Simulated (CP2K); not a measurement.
# CH3AlF2O (SMILES C[O][Al]([F])[F]) at BLYP-D3(BJ)/DZVP-MOLOPT-SR-GTH (core potential)

What is the vertical singlet–triplet gap of CH3AlF2O at BLYP-D3(BJ)/DZVP-MOLOPT-SR-GTH (core potential)? 

The results are computed with CP2K 2026.2.

## Step 1: The structure to begin with

The species is CH3AlF2O (8 atoms), meant as a singlet with charge 0. SMILES: `C[O][Al]([F])[F]`. The coordinates come from a PBE0-D4/def2-TZVP relaxation.

Bond lengths: C1–O2 1.401 Å, O2–Al3 1.661 Å, Al3–F4 1.634 Å, Al3–F5 1.639 Å, C1–H6 1.095 Å, C1–H7 1.094 Å, C1–H8 1.094 Å. Angles: C1–O2–Al3 136.9°, O2–Al3–F4 119.6°, O2–Al3–F5 122.1°, F4–Al3–F5 118.3°, O2–C1–H6 112.5°, O2–C1–H7 109.7°, O2–C1–H8 109.7°, H6–C1–H7 108.4°, H6–C1–H8 108.4°, H7–C1–H8 108.1°.

## Step 2: The energy at BLYP-D3(BJ)/DZVP-MOLOPT-SR-GTH (core potential)

The input, gas.inp:

```
&global
  project gas
  run_type ENERGY
  print_level MEDIUM
&end

&force_eval
  method QUICKSTEP
  &dft
    basis_set_file_name BASIS_MOLOPT
    potential_file_name GTH_POTENTIALS
    charge 0
    multiplicity 1
    &qs
      method GPW
      eps_default 1.0E-10
    &end
    &mgrid
      cutoff 400
      rel_cutoff 50
      ngrids 4
    &end
    # isolated system
    &poisson
      periodic NONE
      poisson_solver MULTIPOLE
    &end
    # SCF settings
    &scf
      scf_guess ATOMIC
      eps_scf 1.0E-06
      max_scf 100
      added_mos 5
      &diagonalization
        algorithm STANDARD
      &end
      &mixing
        method BROYDEN_MIXING
        alpha 0.3
        nbuffer 8
      &end
    &end
    # functional
    &xc
      &xc_functional BLYP
      &end
      &vdw_potential
        potential_type PAIR_POTENTIAL
        &pair_potential
          type DFTD3(BJ)
          parameter_file_name dftd3.dat
          reference_functional BLYP
          r_cutoff 15
        &end
      &end
    &end
    &print
      &moments
        periodic F
        reference COM
        max_moment 1
      &end
      &mo ON
        energies T
        occupation_numbers T
        ndigits 6
        &each
          qs_scf 0
        &end
        add_last NUMERIC
      &end
      &hirshfeld OFF
      &end
    &end
  &end
  # atoms, cell and kinds
  &subsys
    &cell
      abc [angstrom] 9.7 11.1 10.8
      periodic NONE
    &end
    &coord
      SCALED T
      C    0.45529897   0.62951351   0.57792593
      O    0.43253608   0.51987387   0.51691667
      Al   0.50340206   0.44419820   0.40044444
      F    0.43946392   0.31389189   0.35977778
      F    0.63667010   0.49600901   0.32391667
      H    0.54278351   0.67937838   0.53937963
      H    0.47552577   0.61284685   0.67608333
      H    0.36332990   0.68610811   0.57082407
    &end
    &kind C
      basis_set DZVP-MOLOPT-SR-GTH-q4
      potential GTH-BLYP-q4
    &end
    &kind O
      basis_set DZVP-MOLOPT-SR-GTH-q6
      potential GTH-BLYP-q6
    &end
    &kind Al
      basis_set DZVP-MOLOPT-SR-GTH-q3
      potential GTH-BLYP-q3
    &end
    &kind F
      basis_set DZVP-MOLOPT-SR-GTH-q7
      potential GTH-BLYP-q7
    &end
    &kind H
      basis_set DZVP-MOLOPT-SR-GTH-q1
      potential GTH-BLYP-q1
    &end
  &end
&end
```

Started as:

```bash
$ OMP_NUM_THREADS=1 cp2k.psmp gas.inp > gas.out
```

The log of the run, cut to the lines that bear on the results:

```text
CP2K| version string:                                       CP2K version 2026.2
[...]
 GLOBAL| Method name                                                        CP2K
[...]
 GLOBAL| Run type                                                         ENERGY
[...]
 DFT| Spin restricted Kohn-Sham (RKS) calculation                            RKS
 DFT| Multiplicity                                                             1
[...]
 DFT| Charge                                                                   0
[...]
 FUNCTIONAL| BECKE88:
 FUNCTIONAL| LYP:
[...]
 QS| Method:                                                                 GPW
[...]
 QS| Density cutoff [a.u.]:                                                200.0
[...]
 QS| Relative density cutoff [a.u.]:                                        25.0
[...]
                             - Atoms:                                          8
[...]
                             - Spherical basis functions:                     80
[...]
 Number of electrons:                                                         30
[...]
     1 NoMix/Diag. 0.30E+00    0.9     1.48059673       -73.5146433993 -7.35E+01
[...]
    85 Broy./Diag. 0.30E+00    1.2     0.00000035       -74.1722266882 -1.02E-06
  *** SCF run converged in    85 steps ***
[...]
  Overlap energy of the core charge distribution:               0.00000082867315
  Self energy of the core charge distribution:               -194.22414479428176
  Core Hamiltonian energy:                                     55.48962019429410
  Hartree energy:                                              81.11169639915703
  Exchange-correlation energy:                                -16.54054856942438
  Dispersion energy:                                           -0.00885074658402
  Total energy:                                               -74.17222668816588
[...]
                     Mulliken Population Analysis
 #  Atom  Element  Kind  Atomic population                           Net charge
       1     C        1          4.111128                             -0.111128
       2     O        2          6.353156                             -0.353156
       3     Al       3          1.899346                              1.100654
       4     F        4          7.419465                             -0.419465
       5     F        4          7.427604                             -0.427604
       6     H        5          0.932635                              0.067365
       7     H        5          0.928406                              0.071594
       8     H        5          0.928258                              0.071742
 # Total charge                             30.000000                 -0.000000
[...]
  Dipole moment [Debye]
    X= -0.8867981E-01 Y=  0.1691149E+01 Z=  0.1263691E+01  Total=      2.1129989
 ENERGY| Total FORCE_EVAL ( QS ) energy [hartree]            -74.172226688165878
[...]
```

Run time: 2 min. Hardware: 1 thread of Arm Neoverse V2, shared host; peak memory 1.6 GiB.

## Step 3: The triplet at the same level

The input, mol.inp:

```
&GLOBAL
   PROJECT mol
   RUN_TYPE ENERGY
   PRINT_LEVEL MEDIUM
&END GLOBAL

&FORCE_EVAL
   METHOD QS
   &DFT
      BASIS_SET_FILE_NAME BASIS_MOLOPT
      POTENTIAL_FILE_NAME GTH_POTENTIALS
      MULTIPLICITY 3
      UKS T
      &QS
         METHOD GPW
         EPS_DEFAULT 1.0E-10
      &END QS
      &MGRID
         CUTOFF 400
         REL_CUTOFF 50
         NGRIDS 4
      &END MGRID
      &POISSON
         PERIODIC NONE
         POISSON_SOLVER MULTIPOLE
      &END POISSON
      &SCF
         SCF_GUESS ATOMIC
         EPS_SCF 1.0E-05
         MAX_SCF 40
         &OT
            MINIMIZER DIIS
            PRECONDITIONER FULL_ALL
         &END OT
         &OUTER_SCF
            EPS_SCF 1.0E-05
            MAX_SCF 2
         &END OUTER_SCF
      &END SCF
      &XC
         &XC_FUNCTIONAL BLYP
         &END XC_FUNCTIONAL
         &VDW_POTENTIAL
            POTENTIAL_TYPE PAIR_POTENTIAL
            &PAIR_POTENTIAL
               TYPE DFTD3(BJ)
               PARAMETER_FILE_NAME dftd3.dat
               REFERENCE_FUNCTIONAL BLYP
               R_CUTOFF 15
            &END PAIR_POTENTIAL
         &END VDW_POTENTIAL
      &END XC
      &PRINT
         &MOMENTS
            PERIODIC F
            REFERENCE COM
            MAX_MOMENT 1
         &END MOMENTS
         &MO_CUBES
            NLUMO 2
            NHOMO -1
            WRITE_CUBE F
         &END MO_CUBES
         &HIRSHFELD OFF
         &END HIRSHFELD
      &END PRINT
   &END DFT
   &SUBSYS
      &CELL
         ABC 9.7 11.1 10.8
         PERIODIC NONE
      &END CELL
      &COORD
         C      4.416400     6.987600     6.241600
         O      4.195600     5.770600     5.582700
         Al     4.883000     4.930600     4.324800
         F      4.262800     3.484200     3.885600
         F      6.175700     5.505700     3.498300
         H      5.265000     7.541100     5.825300
         H      4.612600     6.802600     7.301700
         H      3.524300     7.615800     6.164900
      &END COORD
      &KIND C
         BASIS_SET DZVP-MOLOPT-SR-GTH-q4
         POTENTIAL GTH-BLYP-q4
      &END KIND
      &KIND O
         BASIS_SET DZVP-MOLOPT-SR-GTH-q6
         POTENTIAL GTH-BLYP-q6
      &END KIND
      &KIND Al
         BASIS_SET DZVP-MOLOPT-SR-GTH-q3
         POTENTIAL GTH-BLYP-q3
      &END KIND
      &KIND F
         BASIS_SET DZVP-MOLOPT-SR-GTH-q7
         POTENTIAL GTH-BLYP-q7
      &END KIND
      &KIND H
         BASIS_SET DZVP-MOLOPT-SR-GTH-q1
         POTENTIAL GTH-BLYP-q1
      &END KIND
   &END SUBSYS
&END FORCE_EVAL
```

Started as:

```bash
$ OMP_NUM_THREADS=1 cp2k.psmp mol.inp > mol.out
```

The log of the run, cut to the lines that bear on the results:

```text
CP2K| version string:                                       CP2K version 2026.2
[...]
 GLOBAL| Method name                                                        CP2K
[...]
 GLOBAL| Run type                                                         ENERGY
[...]
 DFT| Spin unrestricted (spin-polarized) Kohn-Sham calculation               UKS
 DFT| Multiplicity                                                             3
[...]
 DFT| Charge                                                                   0
[...]
 FUNCTIONAL| BECKE88:
 FUNCTIONAL| LYP:
[...]
 QS| Method:                                                                 GPW
[...]
 QS| Density cutoff [a.u.]:                                                200.0
[...]
 QS| Relative density cutoff [a.u.]:                                        25.0
[...]
                             - Atoms:                                          8
[...]
                             - Spherical basis functions:                     80
[...]
 Number of electrons:                                                         16
[...]
     1 OT DIIS     0.15E+00    2.2     0.07395643       -72.0030106414 -7.20E+01
[...]
    39 OT DIIS     0.15E+00    2.5     0.00000850       -73.9553194540 -1.53E-07
  *** SCF run converged in    39 steps ***
[...]
  Overlap energy of the core charge distribution:               0.00000082867313
  Self energy of the core charge distribution:               -194.22414479428176
  Core Hamiltonian energy:                                     55.49446538733955
  Hartree energy:                                              81.20975066652657
  Exchange-correlation energy:                                -16.42654079569621
  Dispersion energy:                                           -0.00885074657741
  Total energy:                                               -73.95531945401611
[...]
  Dipole moment [Debye]
    X= -0.1272085E+01 Y=  0.4459588E+01 Z=  0.4613579E+01  Total=      6.5415009
[...]
 HOMO - LUMO gap [eV] :    0.172065
 ENERGY| Total FORCE_EVAL ( QS ) energy [hartree]            -73.955319454016106
[...]
```

It took 98 s on 1 thread of Arm Neoverse V2, shared host; peak memory 1.2 GiB.

## Step 4: What came out

At BLYP-D3(BJ)/DZVP-MOLOPT-SR-GTH (core potential):

| quantity | value |
| --- | --- |
| singlet: total energy | -74.17223 Eh |
| singlet: dipole moment | 2.11 D |
| singlet: HOMO energy | -7.05 eV |
| singlet: LUMO energy | -1.70 eV |
| singlet: HOMO–LUMO gap | 5.35 eV |
| singlet: dispersion energy | -23.24 kJ/mol |
| triplet: total energy | -73.95532 Eh |
| triplet: dipole moment | 6.54 D |
| triplet: HOMO energy (highest over α and β) | -2.15 eV |
| triplet: dispersion energy | -23.24 kJ/mol |
| triplet: ⟨S²⟩ | 2.004 |
| vertical energy of the triplet above the singlet | 5.902 eV |

At this shape the triplet lies 5.90 eV (136 kcal/mol) above the singlet.
